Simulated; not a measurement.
# 10 CS2 in a periodic box: molecular dynamics, part 2 of 2

The plan is to see how the packed molecules move, order and perhaps react. The start is relaxed first. Runs: 300 steps of 1 fs under a Langevin thermostat at 700 K; 400 steps of 1 fs under a Nosé-Hoover thermostat at 700 K. The molecules were packed at random to 1.264 g/cm³.

DFT PBE+D3(BJ), plane waves, PAW, scalar-relativistic, no spin polarisation. Earlier steps stand in the parts before.

## Step 7: Positions and forces

Extended XYZ, with forces in eV/Å:

```xyz
30
Lattice="10.000 0.000 0.000 0.000 10.000 0.000 0.000 0.000 10.000" Properties=species:S:1:pos:R:3:forces:R:3 pbc="T T T" time_fs=100.0 T=702 dE=1.8928
S     2.219    5.489    8.902   -0.365    1.572   -1.432
C     1.788    6.561    7.778   -0.726   -0.063    1.029
S     1.102    7.677    6.863    1.190   -1.400    0.691
S     7.483    8.824    6.405    1.585    0.867    0.248
C     8.762    9.797    6.318   -2.634   -1.429   -0.380
S     9.825   10.846    5.960    1.075    0.633    0.127
S     8.222    4.881   10.391   -0.320   -0.603   -1.600
C     8.198    4.466    8.841    0.336    1.249    4.084
S     8.391    4.208    7.363    0.071   -0.639   -2.569
S     5.233   -1.529   -0.866   -0.584   -0.638   -0.253
C     5.561   -0.533    0.280   -0.160   -1.293   -1.889
S     6.133    0.522    1.197    0.747    1.911    2.111
S     6.663    2.382    4.853    0.568    0.645   -1.590
C     7.728    2.613    3.680    0.121   -0.946    1.851
S     9.093    2.544    2.902   -0.595    0.354   -0.377
S     2.155    8.684    1.791    0.700    0.030    0.060
C     0.954    8.411    0.862   -2.892    0.133   -1.185
S    -0.444    8.270    0.054    2.050    0.069    0.984
S     5.429    5.833    5.402    0.441    0.415   -0.661
C     5.521    6.255    3.887   -0.905   -0.170   -0.230
S     5.327    6.587    2.351    0.483   -0.099    0.908
S     5.004    2.504    7.920    0.804   -0.782    0.775
C     3.896    3.051    7.007   -1.132    1.382   -0.979
S     2.866    3.883    6.152    0.258   -0.988    0.003
S     4.317   -0.054    4.894    0.415   -1.212    1.628
C     3.498    0.860    3.976    1.233   -1.147    1.059
S     3.048    1.690    2.813   -1.749    2.445   -2.579
S     1.862    5.698    2.937    0.154   -0.445    0.273
C     0.429    5.997    3.473    0.050    0.116   -0.497
S    -1.031    6.406    3.815   -0.219    0.035    0.390
30
Lattice="10.000 0.000 0.000 0.000 10.000 0.000 0.000 0.000 10.000" Properties=species:S:1:pos:R:3:forces:R:3 pbc="T T T" time_fs=200.0 T=655 dE=1.1936
S     1.271    5.580    9.094    0.076    0.077    0.211
C     1.232    6.725    8.033    0.178   -1.169    0.727
S     1.219    7.781    6.920    0.091    0.869   -0.864
S     7.698    8.922    6.461   -0.691   -0.397    0.143
C     8.866    9.887    6.187    2.701    1.782   -0.522
S    10.179   10.804    5.924   -2.064   -1.138    0.301
S     7.974    4.392   10.257   -0.553    0.306    1.972
C     8.093    4.199    8.750    0.744   -0.129   -1.562
S     8.478    4.023    7.255   -0.212   -0.115   -0.553
S     4.788   -1.215   -1.408   -0.113   -0.387    0.050
C     5.450   -0.587   -0.138   -0.918   -0.660   -1.881
S     6.085    0.195    0.998    0.972    0.962    1.882
S     6.446    2.647    4.757    0.017    0.274    0.044
C     7.687    2.852    3.838   -0.510   -0.719    0.307
S     8.932    2.791    2.925    0.736    0.141   -0.460
S     2.067    8.682    1.983   -1.552    0.088   -1.112
C     0.679    8.696    1.188    1.410   -0.129    0.977
S    -0.707    8.663    0.474    0.067    0.074   -0.089
S     5.731    5.979    5.293   -0.422    0.460   -0.992
C     5.557    6.184    3.728    0.390   -0.480    2.907
S     5.571    6.248    2.206   -0.300    0.264   -1.865
S     4.956    2.352    7.882   -0.170    0.212   -0.135
C     3.990    3.132    6.923    0.546   -0.563    0.833
S     3.030    3.906    5.995   -0.589    0.354   -0.489
S     4.577   -0.193    5.000   -0.125   -0.696    0.831
C     3.761    0.668    4.008    0.583    0.625   -0.917
S     3.325    1.589    2.825   -0.543    0.236    0.166
S     1.643    5.585    3.069   -0.133   -0.129   -0.039
C     0.200    6.036    3.460   -1.017    0.182    0.500
S    -1.265    6.456    3.903    1.402   -0.197   -0.368
30
Lattice="10.000 0.000 0.000 0.000 10.000 0.000 0.000 0.000 10.000" Properties=species:S:1:pos:R:3:forces:R:3 pbc="T T T" time_fs=300.0 T=667 dE=2.4968
S     1.216    5.870    9.580    0.310   -0.984    1.070
C     1.156    6.740    8.327    0.029    1.135   -2.218
S     1.086    7.621    7.009    0.154   -0.538    0.753
S     7.416    8.739    6.327   -1.197   -1.120   -0.379
C     8.562    9.718    6.039    1.553    1.041    1.207
S     9.807   10.643    6.282   -0.160    0.196   -0.820
S     8.493    4.021   10.178   -0.550    0.095   -1.522
C     8.368    4.088    8.582    0.507   -0.090    4.145
S     8.509    4.147    7.084   -0.022    0.149   -2.854
S     4.682   -1.339   -1.713   -1.126   -1.226   -1.492
C     5.438   -0.811   -0.503    1.424    2.171    2.319
S     6.162    0.040    0.634   -0.524   -1.001   -0.682
S     6.459    3.070    4.859   -2.432    0.265    2.283
C     7.554    3.115    3.853    5.325   -1.093   -3.939
S     8.874    2.855    2.882   -2.454    0.506    1.873
S     2.069    8.647    1.797   -0.110    0.937    0.168
C     0.675    8.864    1.134   -1.810   -1.080   -2.034
S    -0.657    8.651    0.209    1.894    0.968    1.845
S     5.142    6.012    5.100   -0.138    0.377   -1.803
C     5.483    6.112    3.533    0.795   -0.046    1.429
S     6.247    6.152    2.157   -1.008   -0.022    0.274
S     5.074    2.344    7.955   -0.812    0.626   -0.114
C     3.873    3.032    7.185    0.422   -0.426   -0.282
S     2.762    3.626    6.245    0.254   -0.111    0.626
S     4.881    0.234    4.973    0.249   -0.671    0.456
C     4.248    1.194    3.944   -0.842    0.313   -0.652
S     3.526    2.127    2.921    0.087    0.088   -0.146
S     1.757    5.804    2.847   -1.600   -0.098    0.487
C     0.266    6.179    3.308    3.437   -0.964   -0.663
S    -1.085    6.545    3.891   -1.655    0.601    0.666
```

On run 1: Against a set 700 K the second half averages 637 K with a spread of 60 K (in equilibrium 30 atoms would scatter by about 104 K, over a far longer run). Over the second half S atoms stand 0.7 Å (root mean square) from where they began, and the farthest move is 1.5 Å.

## Step 8: Run 2

400 steps of 1 fs under a Nosé-Hoover thermostat at 700 K, starting from the last frame of an earlier run, with new velocities.

Input file input.yaml:

```yaml
crystal:
  lattice:
    - [10.0, 0.0, 0.0]
    - [0.0, 10.0, 0.0]
    - [0.0, 0.0, 10.0]
  atoms:
    - { symbol: S, position: [0.12155296, 0.58703473, 0.95795718] }
    - { symbol: C, position: [0.11562408, 0.67400916, 0.83271289] }
    - { symbol: S, position: [0.10857803, 0.76214289, 0.70087697] }
    - { symbol: S, position: [0.7416148, 0.8738562, 0.63270068] }
    - { symbol: C, position: [0.85616279, 0.97179215, 0.60388103] }
    - { symbol: S, position: [0.98069882, 1.06426661, 0.62814503] }
    - { symbol: S, position: [0.84933887, 0.40215185, 1.0178473] }
    - { symbol: C, position: [0.83681165, 0.40876001, 0.85821139] }
    - { symbol: S, position: [0.85094585, 0.41469782, 0.70837176] }
    - { symbol: S, position: [0.46823347, -0.13387334, -0.17133376] }
    - { symbol: C, position: [0.54377874, -0.08113717, -0.05028503] }
    - { symbol: S, position: [0.61621872, 0.00401251, 0.0633457] }
    - { symbol: S, position: [0.64587037, 0.30694778, 0.48593745] }
    - { symbol: C, position: [0.755405, 0.31153354, 0.38526802] }
    - { symbol: S, position: [0.88736449, 0.28552455, 0.28821677] }
    - { symbol: S, position: [0.20685503, 0.86472058, 0.17970008] }
    - { symbol: C, position: [0.06750522, 0.88638766, 0.11341842] }
    - { symbol: S, position: [-0.06572652, 0.86508614, 0.02087393] }
    - { symbol: S, position: [0.51417604, 0.60122321, 0.51004468] }
    - { symbol: C, position: [0.54829956, 0.61115959, 0.35333975] }
    - { symbol: S, position: [0.62466929, 0.61520266, 0.21574386] }
    - { symbol: S, position: [0.50738129, 0.2343921, 0.79548555] }
    - { symbol: C, position: [0.38733902, 0.30315585, 0.71853673] }
    - { symbol: S, position: [0.2762124, 0.36261892, 0.62444651] }
    - { symbol: S, position: [0.48807536, 0.02336061, 0.49730316] }
    - { symbol: C, position: [0.4248139, 0.11935798, 0.39436518] }
    - { symbol: S, position: [0.352639, 0.21265967, 0.29204529] }
    - { symbol: S, position: [0.17573454, 0.58041094, 0.28470735] }
    - { symbol: C, position: [0.02662615, 0.61788544, 0.33078256] }
    - { symbol: S, position: [-0.10847679, 0.65446177, 0.3891181] }
basis:
  ecutwfc: 420.0
kpoints:
  mp_grid: { grid: [1, 1, 1] }
hamiltonian:
  xc: pbe
  dispersion: d3bj
scf:
  occupations: { method: fermi_dirac, width: 0.05 }
  lower_state_search: "off"
md:
  timestep: 1
  n_steps: 400
  ensemble: nvt_nose_hoover
  temperature: 700.0
  initial_velocities: maxwell_boltzmann
  seed: 373763
  nose_hoover: { tau: 50.0, chain_length: 5 }
```

Run with:

```bash
$ dft run input.yaml --threads 2 --pin off --max-ram 5120MiB --backend cpu --events-out ev --progress --plain --runs-dir out
```

Log (excerpt; [...] marks lines left out):

```text
Warning: md: disabling space-group detection — thermal motion breaks the input geometry's symmetry, so no spatial operation reduces the k-mesh or symmetrises the density; time reversal is kept, so that k and −k are solved as one point where they differ and the mesh holds both, and exact [...]
Warning: RAYON_NUM_THREADS=2 ignored (pool sized by the plan → 2); use --threads N
[...]
Pseudopotentials: kind: paw
Pseudopotential: S, paw, valence charge 6, recommended cutoff 420 eV (normal), S.paw
Pseudopotential: C, paw, valence charge 4, recommended cutoff 420 eV (normal), C.paw
Functional definition: PBE
[...]
md step     6: t =     6.00 fs  T =   808.5 K  F+E_penalty+E_count = -20543.01248692 eV  E_kin = 3.030650 eV  conserved = -20539.98119747 eV  (4 SCF iters)
[...]
md step     8: t =     8.00 fs  T =   778.2 K  F+E_penalty+E_count = -20542.89950150 eV  E_kin = 2.917267 eV  conserved = -20539.97949365 eV  (4 SCF iters)
md step     9: t =     9.00 fs  T =   737.0 K  F+E_penalty+E_count = -20542.74360075 eV  E_kin = 2.762837 eV  conserved = -20539.97660634 eV  (4 SCF iters)
md step    10: t =    10.00 fs  T =   692.7 K  F+E_penalty+E_count = -20542.57575337 eV  E_kin = 2.596711 eV  conserved = -20539.97343083 eV  (10 SCF iters)
```

## Step 9: The log goes on: dynamics from the last frame of the run before

The log, continued (excerpt; [...] marks lines left out):

```text
md step    11: t =    11.00 fs  T =   658.3 K  F+E_penalty+E_count = -20542.44580781 eV  E_kin = 2.467831 eV  conserved = -20539.97100191 eV  (4 SCF iters)
[...]
md step    24: t =    24.00 fs  T =   800.5 K  F+E_penalty+E_count = -20543.00856498 eV  E_kin = 3.000525 eV  conserved = -20539.97327880 eV  (4 SCF iters)
[...]
  atom   5  C      0.21327585     0.17440097    -0.61822371
  atom   6  S     -1.14481810    -0.30290083     0.54236544
  atom   7  S      0.41661627    -2.51822384    -0.42764929
  atom   8  C     -0.42354964     3.95733183     0.68871213
[...]
--- Band table (eV) ---
[...]
--- MD trajectory: 400 steps, t = 0.0 → 400.0 fs ---
  final state: T = 718.3 K   F+E_penalty+E_count = -20543.59951871 eV   E_kin = 2.692547 eV
  conserved energy: peak-to-peak 1.322e-2 eV (4.408e-4 eV/atom) over 400.0 fs
```

Wall time 18 min (2 threads of Arm Neoverse V2, shared host); peak memory 0.81 GiB.

## Step 10: Frames and traces

The trajectory, every 29 steps (energies from step 0); msd is the mean square displacement from the start, the centre of mass held:

```tsv
time (fs)	T (K)	potential energy change (meV/atom)	conserved energy change (meV/atom)	msd S (Å²)	msd C (Å²)
0.0	700	0.0	0.00	0.000	0.000
29.0	911	-28.8	-0.31	0.045	0.047
58.0	695	-15.1	-0.09	0.163	0.116
87.0	583	-20.7	-0.21	0.335	0.119
116.0	643	-36.3	-0.35	0.508	0.229
145.0	555	-23.2	-0.06	0.698	0.377
174.0	588	-22.1	-0.18	0.898	0.401
203.0	659	-24.6	-0.31	1.123	0.474
232.0	648	-15.2	-0.12	1.283	0.618
261.0	752	-19.3	-0.26	1.443	0.637
290.0	838	-24.2	-0.22	1.590	0.624
319.0	755	-14.7	0.05	1.722	0.691
348.0	774	-24.8	-0.27	1.878	0.734
377.0	708	-26.8	-0.18	2.067	0.743
400.0	718	-33.5	-0.24	2.219	0.842
```

time (fs), T (K) and a bar:
```
      0.0        700 ##############
     17.0        797 ######################
     35.0        723 ################
     52.0        821 #######################
     70.0        659 ###########
     87.0        583 ######
    104.0        609 ########
    122.0        506 
    139.0        678 #############
    157.0        639 ##########
    174.0        588 ######
    191.0        716 ################
    209.0        593 ######
    226.0        625 #########
    243.0        683 #############
    261.0        752 ##################
    278.0        742 #################
    296.0        683 #############
    313.0        911 ##############################
    330.0        723 ################
    348.0        774 ####################
    365.0        758 ###################
    383.0        646 ##########
    400.0        718 ################
```

Pair distribution over the second half of the run:

```tsv
r (Å)	g S–S	g S–C	g C–C
0.68	0.00	0.00	0.00
0.84	0.00	0.00	0.00
1.00	0.00	0.00	0.00
1.16	0.00	0.00	0.00
1.32	0.00	0.00	0.00
1.48	0.00	9.82	0.00
1.64	0.00	10.46	0.00
1.80	0.00	0.06	0.00
1.96	0.00	0.00	0.00
2.12	0.00	0.00	0.00
2.28	0.00	0.00	0.00
2.44	0.00	0.00	0.00
2.60	0.00	0.00	0.00
2.76	0.00	0.00	0.00
2.92	0.37	0.03	0.00
3.08	2.23	0.13	0.00
3.24	1.45	0.29	0.00
3.40	1.11	0.79	0.00
3.56	1.42	1.11	0.40
3.72	1.20	0.91	0.95
3.88	1.55	0.86	0.96
4.04	1.50	0.81	1.32
4.20	1.40	1.14	0.82
4.36	1.11	1.46	0.83
4.52	1.16	1.56	1.27
4.68	1.26	1.44	1.13
4.84	1.13	1.12	1.82
```

First peaks of g(r) (not always the tallest), and, where a minimum follows, the mean number of second-named atoms round a first-named one up to the next minimum:

```tsv
pair	peak (Å)	height	minimum (Å)	neighbours
S–S	3.16	2.3	-	-
S–C	1.56	17.6	1.88	1.0
C–C	4.04	1.3	4.28	1.3
```

## Step 11: Positions and forces

Extended XYZ, with forces in eV/Å:

```xyz
30
Lattice="10.000 0.000 0.000 0.000 10.000 0.000 0.000 0.000 10.000" Properties=species:S:1:pos:R:3:forces:R:3 pbc="T T T" time_fs=133.0 T=567 dE=-0.7870
S     2.101    5.890    9.282    0.606   -0.421    1.354
C     1.525    6.364    7.946   -1.021    0.990   -2.066
S     0.878    6.857    6.579    0.709   -0.331    1.177
S     7.801    9.030    6.512    1.137    0.894   -0.130
C     9.052    9.898    6.044    0.683    0.614   -1.388
S    10.209   10.755    5.287   -1.691   -1.671    1.877
S     8.512    4.504   10.093    0.946   -0.630   -2.220
C     8.961    4.063    8.588   -1.530    1.172    3.881
S     9.187    3.639    7.143    0.303   -0.462   -1.488
S     5.173   -1.803   -1.499   -0.488   -0.176   -0.431
C     5.504   -0.848   -0.328    1.524    1.359    2.866
S     6.040   -0.020    0.975   -0.910   -1.383   -2.479
S     6.933    2.727    4.974   -1.934    0.078    1.872
C     8.022    2.506    3.953    3.160    0.186   -3.838
S     9.129    2.461    2.766   -1.729    0.090    1.619
S     1.034    9.837    2.203    1.150    0.426    1.887
C     0.296    9.559    0.910   -1.243   -1.102   -2.168
S    -0.450    9.104   -0.396    0.089    0.344    0.095
S     5.059    6.651    5.023    0.457   -0.125    0.001
C     5.535    6.366    3.557   -0.949    0.073   -0.430
S     5.674    6.131    2.011    0.384   -0.031    0.407
S     4.626    2.483    8.537    0.716   -0.435    0.348
C     3.487    2.875    7.561    0.308    0.242    0.550
S     2.319    3.440    6.741   -0.699    0.120   -1.089
S     3.846    0.217    5.228   -0.253   -0.249    0.290
C     3.726    0.950    3.863    0.760    0.454   -0.723
S     3.864    1.664    2.468   -0.472    0.047    0.656
S     1.443    5.585    2.977   -0.994    0.480    0.648
C     0.117    6.175    3.638    1.955   -0.896   -1.414
S    -1.183    6.776    4.188   -0.975    0.342    0.335
30
Lattice="10.000 0.000 0.000 0.000 10.000 0.000 0.000 0.000 10.000" Properties=species:S:1:pos:R:3:forces:R:3 pbc="T T T" time_fs=267.0 T=771 dE=-0.5961
S     3.065    5.812    9.564    0.226   -0.444    1.195
C     2.343    6.195    8.276   -1.413    0.662   -2.700
S     1.646    6.582    6.890    0.500   -0.203    1.243
S     7.732    9.759    6.580   -2.250   -0.653    0.402
C     9.010   10.026    5.795    1.325    0.183    0.420
S    10.492   10.332    5.461    0.548    0.217   -0.909
S     8.521    5.346    9.996   -0.198   -1.095   -1.636
C     8.643    4.294    8.781    0.157    2.299    2.638
S     9.009    3.287    7.692    0.053   -1.048   -1.213
S     5.221   -2.067   -1.070   -2.014   -2.386   -3.426
C     6.004   -1.347   -0.041    2.206    3.250    3.651
S     6.652   -0.411    1.055   -0.163   -0.558   -0.236
S     6.898    2.427    4.864   -0.104    0.406    0.611
C     7.686    2.730    3.574    1.697   -0.062   -3.078
S     8.484    2.881    2.152   -1.421   -0.228    2.560
S     0.142    9.407    2.074   -0.061    0.022   -0.525
C    -0.172    9.575    0.542    0.714    0.068    0.951
S    -0.354    9.827   -0.976   -0.073   -0.058   -0.280
S     5.014    7.056    4.890   -0.135    0.036    0.624
C     4.832    6.486    3.464    0.658   -0.311   -0.456
S     4.907    5.899    2.018   -0.111   -0.082    0.162
S     4.494    2.680    9.182   -0.697    0.131   -1.127
C     3.606    2.878    7.872    0.253   -0.478    0.016
S     2.775    2.953    6.525    0.573    0.190    1.245
S     3.633   -0.148    4.877    0.705    0.583   -0.343
C     4.021    1.128    4.040   -1.101    0.577   -0.512
S     4.067    2.467    3.181    0.135   -1.061    0.532
S     1.372    5.297    2.922   -0.261    0.132   -0.097
C    -0.052    5.928    3.096    0.233   -0.122    0.287
S    -1.462    6.549    3.341    0.020    0.034    0.002
30
Lattice="10.000 0.000 0.000 0.000 10.000 0.000 0.000 0.000 10.000" Properties=species:S:1:pos:R:3:forces:R:3 pbc="T T T" time_fs=400.0 T=718 dE=-1.0039
S     2.373    5.285    9.549    0.204   -0.700    1.044
C     2.207    6.077    8.246   -0.291    1.101   -1.619
S     1.990    6.909    6.923    0.102   -0.358    0.534
S     6.813    9.586    6.177    1.195    0.289   -0.080
C     8.348    9.818    5.879    0.213    0.174   -0.618
S     9.838   10.110    5.404   -1.145   -0.303    0.542
S     8.621    6.368    9.123    0.417   -2.518   -0.428
C     8.638    4.774    8.798   -0.424    3.957    0.689
S     8.403    3.296    8.482    0.127   -1.496   -0.440
S     5.946   -1.744   -1.110   -0.402    0.073    0.257
C     6.305   -1.140    0.277    1.420    0.803    2.746
S     6.881   -0.594    1.720   -1.165   -0.944   -2.820
S     7.305    3.168    4.674   -0.052   -0.103    3.529
C     7.365    2.994    3.187   -0.117    0.481   -3.462
S     7.355    3.161    1.627    0.221   -0.515    0.167
S     0.568    8.708    1.685   -0.354   -0.176    0.510
C     0.364    9.634    0.458    0.986    0.188   -0.697
S     0.499   10.481   -0.854   -0.502    0.071    0.149
S     5.373    6.678    5.220    0.187   -0.150    0.058
C     5.128    6.045    3.816   -0.552    0.076   -0.263
S     4.720    5.470    2.417    0.400    0.347    0.160
S     4.853    2.183    9.724    0.289   -0.358    0.313
C     4.164    2.338    8.341   -0.021    0.334    0.538
S     3.398    2.679    7.044   -0.410   -0.054   -0.925
S     4.477    0.000    3.887   -0.711   -0.101   -0.078
C     3.763    1.374    3.653    0.833    0.562    0.116
S     3.417    2.900    3.464   -0.336   -0.862    0.025
S     1.100    5.007    2.846    0.538   -0.329   -0.033
C    -0.280    5.685    3.011   -0.217    0.215   -0.067
S    -1.653    6.393    3.116   -0.432    0.294    0.151
```

On run 2: Against a set 700 K the second half averages 724 K with a spread of 84 K (in equilibrium 30 atoms would scatter by about 106 K, over a far longer run). The conserved energy strays from its start by at most 0.39 meV/atom, 0.4 % of the mean kinetic energy, which is good for a step of 1 fs. Over the second half S atoms stand 1.3 Å (root mean square) from where they began, and the farthest move is 2.6 Å.

## Step 12: Results

This closing draws on all 2 parts.

| quantity | value |
| --- | --- |
| relaxation of the start | 9 moves, 1.879 eV lower |
| run 1: length | 300 steps of 1 fs |
| run 1: temperature, first and last step | 677 and 667 K |
| run 1: temperature, second half | mean 637 K, from 504 to 796 K |
| run 1: potential energy, second half | +59 meV/atom from this run's first step |
| run 1: mean square displacement, second half | S 0.441, C 0.326 Å² |
| run 2: length | 400 steps of 1 fs |
| run 2: temperature, first and last step | 700 and 718 K |
| run 2: temperature, second half | mean 724 K, from 563 to 927 K |
| run 2: potential energy, second half | -20 meV/atom from this run's first step |
| run 2: largest change of the conserved energy | 0.39 meV/atom |
| run 2: mean square displacement, second half | S 1.6, C 0.666 Å² |

**Reading.** Mean temperatures of the second halves: 637 K, 724 K. In the last run: over the second half S atoms stand 1.3 Å (root mean square) from where they began, and the farthest move is 2.6 Å. Averages from a run of 400 fs with 30 atoms are rough.
